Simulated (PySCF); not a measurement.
**C6H8NO2−: runs on many settings**

Aim: see how C6H8NO2− (`C/N=C\C1(C(=O)[O-])CC1`) answers to the choice of functional, basis, grid and SCF options.

The runs use PySCF 2.14.0, with density-fitted response routines of our own; the level of theory stands in each step. All values are computed, except where a source is named. Atoms count from 0, in the outputs and in this text.

1 further run of the same task is left out (set aside as unsound or not needed).

### Step 1. The starting structure

17 atoms, charge -1, multiplicity 1; geometry from: GFN2-xTB.

Bonds of the start (Å): C0–N1 1.44, N1–C2 1.27, C2–C3 1.46, C3–C4 1.63, C4–O5 1.23, C4–O6 1.23, C3–C7 1.50, C7–C8 1.50, C8–C3 1.49, C0–H9 1.09, C0–H10 1.10, C0–H11 1.09, C2–H12 1.09, C7–H13 1.08, C7–H14 1.08, C8–H15 1.08, C8–H16 1.09.

### Step 2. Spin-spin couplings: X3LYP/MINI in acetonitrile

The job: settings as JSON, then the geometry in Å.

```
{"job": {"kind": "j", "xc": "X3LYP", "basis": "MINI", "solvent": "acetonitrile"}, "charge": -1, "multiplicity": 1}
C      2.016370    -0.818366     0.852487
N      1.663827    -0.939407    -0.542578
C      0.529078    -0.520414    -0.935417
C     -0.556235     0.074334    -0.162996
C     -1.443514    -1.047442     0.614201
O     -2.253880    -1.625319    -0.100945
O     -1.189933    -1.143210     1.811997
C     -0.420801     1.395889     0.523822
C     -1.317366     1.253650    -0.675982
H      2.683127    -1.649063     1.096017
H      2.567812     0.113895     1.014028
H      1.152034    -0.837140     1.519560
H      0.326844    -0.694047    -1.993713
H     -0.873203     1.502914     1.500725
H      0.501099     1.954609     0.405793
H     -2.388102     1.273742    -0.523413
H     -1.004157     1.717405    -1.606005
```

Method: X3LYP/MINI indirect spin-spin coupling, non-relativistic, IEF-PCM acetonitrile.

Command:

```console
$ OMP_NUM_THREADS=1 python probes_run.py task.json out
```

This one command runs all jobs of the session in turn.

The log of the run:

```text
coarse grid: 14712 points
cycle   1  E = -434.8803435788  dE =  1.869e+00  |g| = 7.578e-01  |ddm| = 6.560e+00
cycle   2  E = -434.7214184433  dE =  1.589e-01  |g| = 1.110e+00  |ddm| = 2.900e+00
cycle   3  E = -435.0765161613  dE = -3.551e-01  |g| = 1.180e-01  |ddm| = 1.859e+00
cycle   4  E = -435.0802497383  dE = -3.734e-03  |g| = 5.148e-02  |ddm| = 2.729e-01
cycle   5  E = -435.0809434248  dE = -6.937e-04  |g| = 1.971e-02  |ddm| = 9.558e-02
cycle   6  E = -435.0810646886  dE = -1.213e-04  |g| = 5.159e-03  |ddm| = 3.844e-02
cycle   7  E = -435.0810717191  dE = -7.031e-06  |g| = 2.439e-03  |ddm| = 1.114e-02
final grid: 143632 points
cycle   8  E = -435.0958806495  dE = -7.486e-08  |g| = 4.966e-03  |ddm| = 1.553e-02
cycle   9  E = -435.0958581055  dE =  2.254e-05  |g| = 9.619e-03  |ddm| = 2.250e-02
cycle  10  E = -435.0958884722  dE = -3.037e-05  |g| = 8.515e-04  |ddm| = 1.542e-02
cycle  11  E = -435.0958886974  dE = -2.252e-07  |g| = 1.200e-04  |ddm| = 1.409e-03
cycle  12  E = -435.0958887013  dE = -3.827e-09  |g| = 5.165e-05  |ddm| = 2.544e-04
cycle  13  E = -435.0958887020  dE = -7.878e-10  |g| = 1.776e-05  |ddm| = 1.010e-04
converged SCF energy = -435.0958887020

Indirect spin-spin couplings (Hz)
  i      j    bonds     total        FC       PSO       DSO        SD
  0 C    9 H    1     75.738    74.705     0.101     0.933         -
  0 C   10 H    1     71.755    70.745     0.035     0.976         -
  0 C   11 H    1     72.916    71.897    -0.067     1.087         -
  0 C   12 H    3      8.301     8.931    -0.105    -0.524         -
  0 C   14 H    5      0.190     0.043    -0.042     0.189         -
  1 N    9 H    2     -2.052    -2.336     0.277     0.007         -
  1 N   10 H    2      2.108     1.949     0.142     0.017         -
  1 N   11 H    2      0.505    -0.035     0.512     0.028         -
  1 N   12 H    2     -6.959    -8.955     1.913     0.083         -
  1 N   13 H    4      0.249    -0.033     0.186     0.096         -
  1 N   14 H    4      0.184     0.052     0.161    -0.029         -
  1 N   15 H    4      0.343     0.103     0.100     0.140         -
  1 N   16 H    4      0.196    -0.021     0.151     0.065         -
  2 C    9 H    3      4.842     5.436    -0.127    -0.467         -
  2 C   10 H    3      3.971     4.492    -0.320    -0.201         -
  2 C   11 H    3      2.985     3.313    -0.485     0.156         -
  2 C   12 H    1     96.548    95.213    -0.041     1.376         -
  2 C   13 H    3      1.177     1.480     0.005    -0.308         -
  2 C   14 H    3      1.672     1.563    -0.051     0.160         -
  2 C   15 H    3      1.565     1.818     0.030    -0.284         -
  2 C   16 H    3      2.071     1.909    -0.028     0.190         -
  3 C    9 H    4     -0.600    -0.390    -0.008    -0.201         -
  3 C   10 H    4     -0.224    -0.203    -0.071     0.051         -
  3 C   11 H    4      1.151     0.651    -0.078     0.578         -
  3 C   12 H    2      1.655     1.993    -0.427     0.090         -
  3 C   13 H    2     -1.214    -1.241     0.024     0.004         -
  3 C   14 H    2     -2.564    -2.460    -0.070    -0.033         -
  3 C   15 H    2     -1.076    -1.086     0.030    -0.021         -
  3 C   16 H    2     -2.552    -2.443    -0.049    -0.060         -
  4 C   12 H    3      0.514     0.424     0.056     0.033         -
  4 C   13 H    3      0.893     0.638    -0.046     0.301         -
  4 C   14 H    3      0.752     0.883     0.093    -0.224         -
  4 C   15 H    3      0.940     0.585     0.011     0.344         -
  4 C   16 H    3      0.730     0.853     0.097    -0.219         -
  5 O   13 H    4      0.208    -0.014     0.105     0.118         -
  5 O   15 H    4     -0.252    -0.106    -0.044    -0.102         -
  6 O   11 H    6      0.358     0.682     0.017    -0.342         -
  6 O   13 H    4     -0.160     0.006     0.009    -0.176         -
  6 O   14 H    4      0.201     0.017     0.076     0.108         -
  7 C   10 H    5      0.581     0.410    -0.028     0.198         -
  7 C   11 H    5      0.358     0.074    -0.063     0.347         -
  7 C   12 H    3      2.088     2.393    -0.004    -0.301         -
  7 C   13 H    1     87.577    86.405    -0.022     1.194         -
  7 C   14 H    1     85.287    84.109     0.006     1.172         -
  7 C   15 H    2     -2.156    -2.045     0.083    -0.194         -
  7 C   16 H    2     -2.256    -2.126     0.073    -0.203         -
  8 C    9 H    5     -0.210     0.060     0.032    -0.302         -
  8 C   10 H    5      0.178     0.342    -0.009    -0.155         -
  8 C   12 H    3      1.232     1.210    -0.049     0.071         -
  8 C   13 H    2     -2.157    -2.046     0.084    -0.195         -
  8 C   14 H    2     -2.200    -2.068     0.064    -0.196         -
  8 C   15 H    1     87.798    86.637     0.006     1.155         -
  8 C   16 H    1     84.831    83.671     0.034     1.126         -
  9 H   10 H    2    -10.050    -8.809     0.608    -1.850         -
  9 H   11 H    2     -7.090    -5.942     0.501    -1.648         -
  9 H   12 H    4     -2.603    -1.092     0.164    -1.675         -
  9 H   13 H    6     -0.707    -0.040     0.159    -0.825         -
  9 H   14 H    6     -0.596     0.025     0.159    -0.780         -
  9 H   15 H    6     -0.947    -0.042     0.235    -1.141         -
  9 H   16 H    6     -0.810     0.033     0.197    -1.040         -
 10 H   11 H    2     -9.146    -8.141     0.462    -1.468         -
 10 H   12 H    4     -3.274    -1.826     0.186    -1.634         -
 10 H   14 H    6      1.190    -0.119    -0.365     1.674         -
 10 H   15 H    6     -0.853    -0.092     0.214    -0.975         -
 10 H   16 H    6     -0.383    -0.023     0.061    -0.421         -
 11 H   12 H    4     -2.315    -0.865     0.182    -1.631         -
 11 H   13 H    6      0.839    -0.010    -0.232     1.080         -
 11 H   14 H    6      0.529    -0.013    -0.190     0.732         -
 11 H   15 H    6     -0.634    -0.037     0.197    -0.794         -
 11 H   16 H    6     -0.697    -0.022     0.208    -0.883         -
 12 H   13 H    4     -0.941     0.419     0.383    -1.743         -
 12 H   14 H    4     -0.885    -0.206     0.143    -0.821         -
 12 H   15 H    4     -0.812    -0.173     0.158    -0.798         -
 12 H   16 H    4      1.055     0.292    -0.244     1.007         -
 13 H   14 H    2     -6.636    -5.258     0.588    -1.966         -
 13 H   15 H    3      2.746     2.805    -0.097     0.037         -
 13 H   16 H    3      0.506     2.354     0.468    -2.316         -
 14 H   15 H    3      0.539     2.376     0.465    -2.302         -
 14 H   16 H    3      3.064     3.174    -0.112     0.002         -
 15 H   16 H    2     -6.702    -5.246     0.633    -2.089         -
```

Run time: 21 s. Hardware: 1 thread, shared host.

The basis is not made for couplings: without tight functions at the nuclei these values are rough.

A choice of the couplings up to four bonds, sorted by the number of bonds, with means over like pairs; isotopes 13C, 1H, 15N, 17O:

| pair | bonds | J (Hz) | Fermi contact (Hz) | dihedral (°) |
| --- | --- | --- | --- | --- |
| C2–H12 | 1 | 96.5 | 95.2 | – |
| C7–H13 | 1 | 87.7 | 86.5 | – |
| C7–H14 | 1 | 85.1 | 83.9 | – |
| C0–H9 | 1 | 73.5 | 72.4 | – |
| H9–H10 | 2 | -8.8 | -7.6 | – |
| N1–H12 | 2 | -7.0 | -9.0 | – |
| H13–H14 | 2 | -6.7 | -5.3 | – |
| C3–H14 | 2 | -2.6 | -2.5 | – |
| C7–H16 | 2 | -2.2 | -2.1 | – |
| C7–H15 | 2 | -2.2 | -2.0 | – |
| C3–H12 | 2 | 1.7 | 2.0 | – |
| C3–H13 | 2 | -1.1 | -1.2 | – |
| C0–H12 | 3 | 8.3 | 8.9 | -177 |
| C2–H9 | 3 | 3.9 | 4.4 | – |
| H14–H16 | 3 | 3.1 | 3.2 | 0 |
| H13–H15 | 3 | 2.7 | 2.8 | 1 |
| C2–H14 | 3 | 1.9 | 1.7 | 3 |
| C7–H12 | 3 | 1.7 | 1.8 | – |
| C2–H13 | 3 | 1.4 | 1.6 | -141 |
| H9–H12 | 4 | -2.7 | -1.3 | – |

The spin-dipole term was not solved, so all couplings lack that part.

The response was solved for the nuclei of H alone, so couplings that need other nuclei can be missing.

Quadrupole couplings from the field gradients of the same density:

| atom | isotope | eQq/h (MHz) | η |
| --- | --- | --- | --- |
| O5 | 17O | 10.6 | 0.57 |
| O6 | 17O | 10.3 | 0.62 |
| N1 | 14N | -6.790 | 0.44 |

### Step 3. Spin-spin couplings: PBE0/6-311G** in chloroform

The job, as its differences from that of step 2:

```diff
@@ -1,2 +1,2 @@
-{"job": {"kind": "j", "xc": "X3LYP", "basis": "MINI", "solvent": "acetonitrile"}, "charge": -1, "multiplicity": 1}
+{"job": {"kind": "j", "xc": "PBE0", "basis": "6-311G**", "solvent": "chloroform"}, "charge": -1, "multiplicity": 1}
 C      2.016370    -0.818366     0.852487
```

Level: PBE0/6-311G** indirect spin-spin coupling, non-relativistic, IEF-PCM chloroform.

The log of the run:

```text
coarse grid: 14712 points
cycle   1  E = -438.1134232975  dE =  1.438e+00  |g| = 1.096e+00  |ddm| = 3.453e+00
cycle   2  E = -437.8363588643  dE =  2.771e-01  |g| = 1.683e+00  |ddm| = 2.534e+00
cycle   3  E = -438.3319589907  dE = -4.956e-01  |g| = 1.697e-01  |ddm| = 1.679e+00
cycle   4  E = -438.3379234839  dE = -5.964e-03  |g| = 7.235e-02  |ddm| = 2.144e-01
cycle   5  E = -438.3389135677  dE = -9.901e-04  |g| = 3.162e-02  |ddm| = 7.422e-02
cycle   6  E = -438.3391137317  dE = -2.002e-04  |g| = 5.847e-03  |ddm| = 2.533e-02
cycle   7  E = -438.3391199762  dE = -6.244e-06  |g| = 2.009e-03  |ddm| = 5.081e-03
final grid: 143632 points
cycle   8  E = -438.3397844277  dE = -5.225e-05  |g| = 1.291e-02  |ddm| = 4.537e-02
cycle   9  E = -438.3397445687  dE =  3.986e-05  |g| = 1.939e-02  |ddm| = 2.612e-02
cycle  10  E = -438.3398159317  dE = -7.136e-05  |g| = 1.728e-03  |ddm| = 1.578e-02
cycle  11  E = -438.3398164693  dE = -5.376e-07  |g| = 4.967e-04  |ddm| = 1.403e-03
cycle  12  E = -438.3398165052  dE = -3.590e-08  |g| = 2.765e-04  |ddm| = 5.131e-04
cycle  13  E = -438.3398165193  dE = -1.417e-08  |g| = 3.675e-05  |ddm| = 2.051e-04
cycle  14  E = -438.3398165196  dE = -2.512e-10  |g| = 1.352e-05  |ddm| = 3.854e-05
converged SCF energy = -438.3398165196

Indirect spin-spin couplings (Hz)
  i      j    bonds     total        FC       PSO       DSO        SD
  0 C    9 H    1    123.271   121.673     0.836     0.761         -
  0 C   10 H    1    117.022   115.322     0.894     0.807         -
  0 C   11 H    1    123.746   122.395     0.448     0.902         -
  0 C   12 H    3     14.440    14.691     0.310    -0.561         -
  0 C   13 H    5      0.214     0.225    -0.003    -0.008         -
  0 C   15 H    5      0.466     0.518     0.220    -0.273         -
  1 N    9 H    2     -2.730    -2.985     0.220     0.035         -
  1 N   10 H    2      1.669     1.783    -0.164     0.050         -
  1 N   11 H    2      1.076     0.946     0.064     0.066         -
  1 N   12 H    2    -11.208   -12.673     1.338     0.126         -
  1 N   16 H    4      0.238     0.155     0.010     0.073         -
  2 C    9 H    3      9.925    10.170     0.265    -0.509         -
  2 C   10 H    3      4.719     5.037    -0.086    -0.232         -
  2 C   11 H    3      7.355     7.773    -0.558     0.140         -
  2 C   12 H    1    151.079   150.345    -0.412     1.146         -
  2 C   13 H    3      1.999     2.096     0.233    -0.330         -
  2 C   14 H    3      4.197     4.153    -0.117     0.161         -
  2 C   15 H    3      2.676     2.763     0.218    -0.305         -
  2 C   16 H    3      5.624     5.618    -0.186     0.192         -
  3 C    9 H    4     -0.960    -0.876     0.134    -0.218         -
  3 C   10 H    4     -2.001    -1.976    -0.070     0.045         -
  3 C   12 H    2      9.261     9.522    -0.295     0.034         -
  3 C   13 H    2     -2.772    -2.875     0.152    -0.050         -
  3 C   14 H    2     -2.863    -2.945     0.171    -0.090         -
  3 C   15 H    2     -1.951    -2.029     0.154    -0.076         -
  3 C   16 H    2     -3.226    -3.329     0.220    -0.117         -
  4 C    9 H    5      0.849     0.855     0.062    -0.068         -
  4 C   10 H    5      2.024     2.050     0.081    -0.107         -
  4 C   11 H    5      0.320     0.312    -0.483     0.491         -
  4 C   12 H    3      0.955     0.943    -0.013     0.025         -
  4 C   13 H    3      3.982     3.968    -0.293     0.307         -
  4 C   14 H    3      2.492     2.538     0.195    -0.241         -
  4 C   15 H    3      4.086     3.988    -0.257     0.355         -
  4 C   16 H    3      2.486     2.528     0.193    -0.236         -
  5 O   14 H    4     -0.754    -0.787    -0.189     0.222         -
  5 O   15 H    4     -0.224    -0.091    -0.036    -0.097         -
  6 O   10 H    6     -0.333    -0.348    -0.030     0.045         -
  6 O   11 H    6      0.353     0.334     0.387    -0.368         -
  6 O   16 H    4     -0.811    -0.825    -0.207     0.222         -
  7 C   10 H    5      0.733     0.709    -0.181     0.205         -
  7 C   11 H    5      1.147     1.113    -0.335     0.369         -
  7 C   12 H    3      3.503     3.603     0.226    -0.327         -
  7 C   13 H    1    150.197   148.601     0.595     1.001         -
  7 C   14 H    1    140.685   138.874     0.825     0.985         -
  7 C   15 H    2     -2.360    -2.453     0.341    -0.249         -
  7 C   16 H    2     -2.582    -2.680     0.357    -0.258         -
  8 C    9 H    5      0.214     0.278     0.253    -0.316         -
  8 C   10 H    5      0.880     0.921     0.122    -0.162         -
  8 C   12 H    3      3.327     3.350    -0.087     0.064         -
  8 C   13 H    2     -2.447    -2.544     0.348    -0.250         -
  8 C   14 H    2     -2.501    -2.591     0.340    -0.250         -
  8 C   15 H    1    148.691   147.034     0.694     0.963         -
  8 C   16 H    1    140.357   138.544     0.872     0.942         -
  9 H   10 H    2    -16.039   -15.850     2.168    -2.358         -
  9 H   11 H    2     -9.093    -8.920     2.000    -2.172         -
  9 H   12 H    4     -2.070    -1.729     1.447    -1.788         -
  9 H   13 H    6     -0.208    -0.056     0.738    -0.890         -
  9 H   15 H    6     -0.250    -0.051     0.997    -1.196         -
  9 H   16 H    6     -0.227    -0.030     0.894    -1.090         -
 10 H   11 H    2    -14.524   -14.397     1.850    -1.977         -
 10 H   12 H    4     -4.904    -4.550     1.399    -1.753         -
 10 H   13 H    6     -0.239    -0.228    -0.055     0.044         -
 10 H   14 H    6      0.164    -0.122    -1.462     1.748         -
 10 H   15 H    6     -0.304    -0.146     0.864    -1.022         -
 10 H   16 H    6     -0.229    -0.136     0.345    -0.438         -
 11 H   12 H    4     -2.031    -1.635     1.361    -1.758         -
 11 H   14 H    6      0.206     0.109    -0.636     0.733         -
 11 H   15 H    6     -0.210    -0.068     0.668    -0.811         -
 12 H   13 H    4      0.243     0.514     1.585    -1.856         -
 12 H   14 H    4     -0.627    -0.463     0.738    -0.902         -
 12 H   15 H    4     -0.392    -0.262     0.747    -0.877         -
 13 H   14 H    2     -5.359    -5.256     2.370    -2.473         -
 13 H   15 H    3      7.347     7.319     0.105    -0.077         -
 13 H   16 H    3      4.356     4.705     2.181    -2.531         -
 14 H   15 H    3      4.053     4.401     2.168    -2.517         -
 14 H   16 H    3      7.686     7.679     0.118    -0.112         -
 15 H   16 H    2     -5.458    -5.338     2.472    -2.592         -
```

It took 93 s on 1 thread, shared host.

The basis is not made for couplings: without tight functions at the nuclei these values are rough.

This run: J(C2,H12) 151.1 Hz, J(C7,H13) 149.4 Hz, J(C7,H14) 140.5 Hz (means over like pairs).

(Part 1 of 2 ends here.)
